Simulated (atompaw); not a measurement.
# A PAW (atompaw) potential for Pa, from input to tests

Task: generate the file, and judge it by its logarithmic derivatives, its ghosts and its cutoff.

Program: atompaw 4.2.0.5. Reference atom: PBEsol, scalar-relativistic, spherical and spin-unpolarised. All values are calculated.

## 1. The atom and the settings

Typed settings, in words:

| Quantity | Value |
| --- | --- |
| element | protactinium (Pa, Z = 91) |
| type | PAW |
| frozen core | [Xe] 4f14 5d10 |
| valence charge | 13 |
| reference configuration | 5f2 6s2 6p6 6d1 7s2 7p0 |
| partial waves | 6s (bound): rc 2.20 bohr; 7s (bound): rc 2.10 bohr; 6p (bound): rc 2.05 bohr; 7p (bound, empty): rc 3.00 bohr; 6d (bound): rc 3.00 bohr; 6d channel at 0.5 Ry: rc 3.00 bohr; 5f (bound): rc 3.00 bohr; 5f channel at 0.2 Ry: rc 3.00 bohr |
| local potential | troulliermartins scheme with l = 4 at 0 Ry, radius 2.50 bohr |
| core correction | smooth core density matched at 1.55 bohr |
| augmentation charge | besselshape compensation charge, radius 2.30 bohr; PAW radius 3.00 bohr; waves and projectors: custom polynom2 7 10 vanderbiltortho |

The nodes and maxima of the atom's own shells, from an earlier all-electron run, set the scale for the radii.

All-electron outer shells of the reference configuration (PBEsol, scalar-relativistic, ld1.x):

```csv
shell,level (eV),outermost node (bohr),outermost maximum (bohr)
5p,-196.84,0.41,0.71
5d,-93.07,0.43,0.82
6s,-45.73,0.80,1.39
6p,-22.42,0.91,1.65
7s,-4.19,1.79,3.54
6d,-2.39,1.10,2.46
5f,-2.37,0.45,1.11
7p,-1.14,2.27,4.96
```

## 2. The generation run

Pa.input reads:

```
Pa 91
GGA-PBESOL scalarrelativistic loggrid 2001 logderivrange -5 5 251
7 7 6 5 0 0
7 1 0
6 2 1
5 3 2
0 0 0
c
c
c
c
c
v
v
c
c
c
c
v
v
c
c
c
v
c
v
3
3.00 2.30 2.50 1.55
n
n
y
0.5
n
y
0.2
n
custom polynom2 7 10 vanderbiltortho besselshape
4 0 troulliermartins
2.20
2.10
2.05
3.00
3.00
3.00
3.00
3.00
PWSCFOUT
UPFDX 0.0125d0 UPFXMIN -7.d0 UPFZMESH 91.d0
END
```

Started as:

```
$ atompaw < Pa.input > Pa.log
```

What the program wrote to the file Pa (summary file):

```text
 Completed calculations for Pa (AE)

 Exchange-correlation type: GGA, Perdew-Burke-Ernzerhof modified (PBEsol)

 Radial integration grid is logarithmic 
 r0 =   7.6178356E-05 h =   6.9322304E-03   n =      2001 rmax =   8.0000000E+01

 Scalar relativistic calculation

 AEatom converged in  33 iterations
   nz     =  91.00
   delta  =       2.429401600669E-13

 All Electron Orbital energies:         
  n  l      occupancy      energy
  1  0      2.0000000E+00 -8.3066773E+03
  2  0      2.0000000E+00 -1.5466393E+03
  3  0      2.0000000E+00 -3.8896218E+02
  4  0      2.0000000E+00 -9.8334278E+01
  5  0      2.0000000E+00 -2.1654140E+01
  6  0      2.0000000E+00 -3.3611843E+00
  7  0      2.0000000E+00 -3.0825456E-01
  2  1      6.0000000E+00 -1.2890227E+03
  3  1      6.0000000E+00 -3.1728831E+02
  4  1      6.0000000E+00 -7.4922817E+01
  5  1      6.0000000E+00 -1.4467291E+01
  6  1      6.0000000E+00 -1.6475374E+00
  7  1      0.0000000E+00 -8.3911412E-02
  3  2      1.0000000E+01 -2.5423898E+02
  4  2      1.0000000E+01 -5.1067249E+01
  5  2      1.0000000E+01 -6.8404868E+00
  6  2      1.0000000E+00 -1.7539434E-01
  4  3      1.4000000E+01 -2.5643881E+01
  5  3      2.0000000E+00 -1.7436306E-01

 Total energy
   Total                    :   -54398.43303641430975

 ---
 Completed calculations for Pa (SC)

 Exchange-correlation type: GGA, Perdew-Burke-Ernzerhof modified (PBEsol)

 Radial integration grid is logarithmic 
 r0 =   7.6178356E-05 h =   6.9322304E-03   n =      2001 rmax =   8.0000000E+01

 Scalar relativistic calculation

 SCatom converged in   5 iterations
   nz     =  91.00
   delta  =       5.417709246030E-15

 Valence Electron Orbital energies:         
  n  l      occupancy      energy
   6  0      2.0000000E+00 -3.3611843E+00
   7  0      2.0000000E+00 -3.0825457E-01
   6  1      6.0000000E+00 -1.6475374E+00
   7  1      0.0000000E+00 -8.3911413E-02
   6  2      1.0000000E+00 -1.7539434E-01
   5  3      2.0000000E+00 -1.7436306E-01

 Total energy
   Total                    :   -54398.43303642963292
   Valence                  :     -982.31959079869443

 PAW parameters: 
       lmax =            3
         rc =    3.0133648230640806     
        irc =         1528
   rc_shape =    2.3154984147278763     
    rc_vloc =    2.5163623655900049     
    rc_core =    1.5596662993720960     
   Vloc: Norm-conserving Troullier-Martins with l= 4;e=   0.0000E+00
   Projector type: improved polynomial pseudization + Vanderbilt ortho.
   Bessel compensation charge shape zeroed at   2.3155E+00

 Number of basis functions     8
 No.   n  nodes  l      Energy         Cp coeff         Occ
  1    6    5    0   -0.3361184E+01  0.5971311E+01  0.2000000E+01
  2    7    6    0   -0.3082546E+00  0.3079589E+02  0.2000000E+01
  3    6    4    1   -0.1647537E+01  0.3823627E+00  0.6000000E+01
  4    7    5    1   -0.8391141E-01  0.3944172E+02  0.0000000E+00
  5    6    3    2   -0.1753943E+00 -0.6242724E+00  0.1000000E+01
  6  999    4    2    0.5000000E+00  0.2526910E+00  0.0000000E+00
  7    5    1    3   -0.1743631E+00  0.7438145E+01  0.2000000E+01
  8  999    2    3    0.2000000E+00 -0.5240396E+01  0.0000000E+00

 Eigenvalues of overlap operator (in the basis of projectors):
    1        1.20460988E-01
    2        2.47450459E-01
    3        3.78634327E-01
    4        8.82887572E+00
    5        7.75761802E+01
    6        3.10888680E+03
    7        4.86140181E+03
    8        7.30171398E+03

 Orbital leakage outside PAW augmentation regions
   orb  is_core?  %out_of_sphere
   1 0    T           0.00
   2 0    T           0.00
   3 0    T           0.00
   4 0    T          -0.00
   5 0    T           0.00
   6 0    F           0.68
   7 0    F          79.48
   2 1    T           0.00
   3 1    T           0.00
   4 1    T           0.00
   5 1    T           0.00
   6 1    F           5.06
   7 1    F          95.46
   3 2    T           0.00
   4 2    T           0.00
   5 2    T           0.00
   6 2    F          51.11
   4 3    T           0.00
   5 3    F           6.76

 Summary of PAW energies
   Total valence energy     :   -982.31960471904324
   Smooth energy            :     12.19442025683388
   One center               :   -994.51402497587708
   Smooth kinetic           :     19.41530338209686
   Vloc energy              :     -8.72013583252050
   Smooth exch-corr         :    -21.16623356340097
   One-center xc            :   -890.87323861425375
```

It took 7.3 s on 1 thread of AMD EPYC 9R45, shared host.

All-electron and pseudo partial waves u(r) = r·R(r), from the program's wave files:

```
r (bohr)    6d AE   6d PS
   0.115  -0.0926  0.0001
   0.231   0.1429  0.0007
   0.346   0.1154  0.0025
   0.462  -0.0634  0.0060
   0.577  -0.2075  0.0116
   0.692  -0.2626  0.0199
   0.808  -0.2381  0.0316
   0.923  -0.1624  0.0469
   1.038  -0.0610  0.0662
   1.154   0.0488  0.0902
   1.269   0.1539  0.1186
   1.385   0.2499  0.1520
   1.500   0.3326  0.1897
   1.615   0.4017  0.2316
   1.731   0.4583  0.2775
   1.846   0.5024  0.3255
   1.962   0.5360  0.3749
   2.077   0.5601  0.4231
   2.192   0.5763  0.4683
   2.308   0.5860  0.5083
   2.423   0.5901  0.5403
   2.538   0.5899  0.5626
   2.654   0.5860  0.5744
   2.769   0.5793  0.5761
   2.885   0.5703  0.5700
   3.000   0.5596  0.5596
```

## 3. Scattering by logarithmic derivatives

Taken from the files of the generation run. The phase is arctan(r·u′/u) with u = r·R, unwrapped, with energies in Ry. A pole is an energy at which the radial function vanishes at the test radius. The pseudo phase is shifted by a multiple of π to meet the all-electron one at the reference energy. Levels narrower than the energy grid can be missing from the poles. The last column is the largest difference on the grid between −1 and +1 Ry.

| channel | radius (bohr) | reference (Ry) | poles AE | poles PS | window around the reference with phases within 0.05 rad (Ry) | largest difference near zero (rad) |
| --- | --- | --- | --- | --- | --- | --- |
| s | 3.01 | -0.31 | -3.29, 2.64 | -3.29, 2.59, 3.73 | below 3.4 | 0.000 |
| p | 3.01 | -0.08 | -1.37, 4.43 | -1.38, 1.43 | below 0.5 | 1.203 |
| d | 3.01 | -0.18 | 0.94 | 0.94, 4.72 | below 2.7 | 0.000 |
| f | 3.01 | -0.17 | -0.03, 4.03 | -0.03 | below 1.4 | 0.009 |

Phases (rad) along the scan:

```csv
E (Ry),p AE,p PS,f AE,f PS
-5.00,1.405,1.396,1.428,1.430
-4.52,1.393,1.383,1.421,1.423
-4.04,1.377,1.367,1.413,1.415
-3.56,1.356,1.345,1.403,1.406
-3.08,1.324,1.312,1.392,1.394
-2.60,1.262,1.248,1.377,1.380
-2.12,1.042,1.022,1.359,1.361
-1.64,-1.276,-1.276,1.332,1.335
-1.16,-1.654,-1.657,1.290,1.291
-0.68,-1.754,-1.756,1.188,1.189
-0.20,-1.837,-1.837,-0.867,-0.867
0.28,-1.952,-1.958,-1.777,-1.777
0.76,-2.184,-2.402,-1.938,-1.936
1.24,-2.875,-4.510,-2.205,-2.178
1.72,-3.959,-4.872,-3.057,-2.842
2.20,-4.366,-5.059,-4.132,-3.906
2.68,-4.521,-5.311,-4.462,-4.332
3.16,-4.602,-5.829,-4.594,-4.494
3.64,-4.654,-6.675,-4.668,-4.577
4.12,-4.692,-7.208,-4.721,-4.629
4.60,-4.723,-7.444,-4.767,-4.665
```

## 4. Plane-wave convergence, by spherical Bessel functions

A separate test, outside the generator: the pseudo-atom's Hamiltonian at the reference potential is diagonalised in spherical Bessel functions j_l(qr) that vanish at 20 bohr, with q² up to the cutoff.

All-electron valence levels (Ry): 6s -3.3612, 7s -0.3083, 6p -1.6475, 7p -0.0839, 6d -0.1754, 5f -0.1744. The lowest levels of each channel (Ry) by cutoff; the last column sums, over occupied levels, occupation times the distance from the level at 400 Ry. A positive value at high cutoff is not a bound level.

```csv
cutoff (Ry),s #1,s #2,p #1,p #2,d #1,f #1,Σ f·Δε (mRy)
8,-3.3594,-0.3076,-1.6200,-0.0824,-0.1640,-0.1554,219.6
12,-3.3600,-0.3082,-1.6470,-0.0835,-0.1735,-0.1641,28.0
15,-3.3605,-0.3082,-1.6475,-0.0836,-0.1738,-0.1715,9.0
18,-3.3611,-0.3082,-1.6475,-0.0837,-0.1743,-0.1726,5.1
25,-3.3612,-0.3083,-1.6475,-0.0838,-0.1750,-0.1735,2.3
35,-3.3612,-0.3083,-1.6475,-0.0838,-0.1753,-0.1740,1.0
45,-3.3612,-0.3083,-1.6475,-0.0838,-0.1753,-0.1742,0.5
400,-3.3612,-0.3083,-1.6475,-0.0838,-0.1754,-0.1744,0.0
```

The sum stays within 10 mRy from 15 Ry and within 1 mRy from 35 Ry. The sum leaves out empty levels, which can need more. Ghost test: no level below the all-electron spectrum of its channel (s, p, d, f tested).

## 5. What came out

| quantity | value |
| --- | --- |
| cutoffs for 10 and 1 mRy, occupied levels | 15 Ry and 35 Ry |
| bound ghosts | none found |
| largest phase difference near zero energy, channels read | 1.203 rad |
| lowest eigenvalue of the overlap (Bessel basis) | 0.093 (s) |
| share of valence orbitals outside the PAW sphere | 6s 1 %, 7s 79 %, 6p 5 %, 7p 95 %, 6d 51 %, 5f 7 % |
| UPF file | written |

In words: The potential is soft on the atom at that tolerance: the looser tolerance needs 15 Ry. The Bessel-basis test finds no level below the valence levels. Of the channels read, p scatters worst near zero energy, by up to 1.20 rad. In the p channel the atom's pole at 4.43 Ry sits lower, at 1.43 Ry, in the pseudo curve. These are tests on the free atom; a crystal test is still owed.
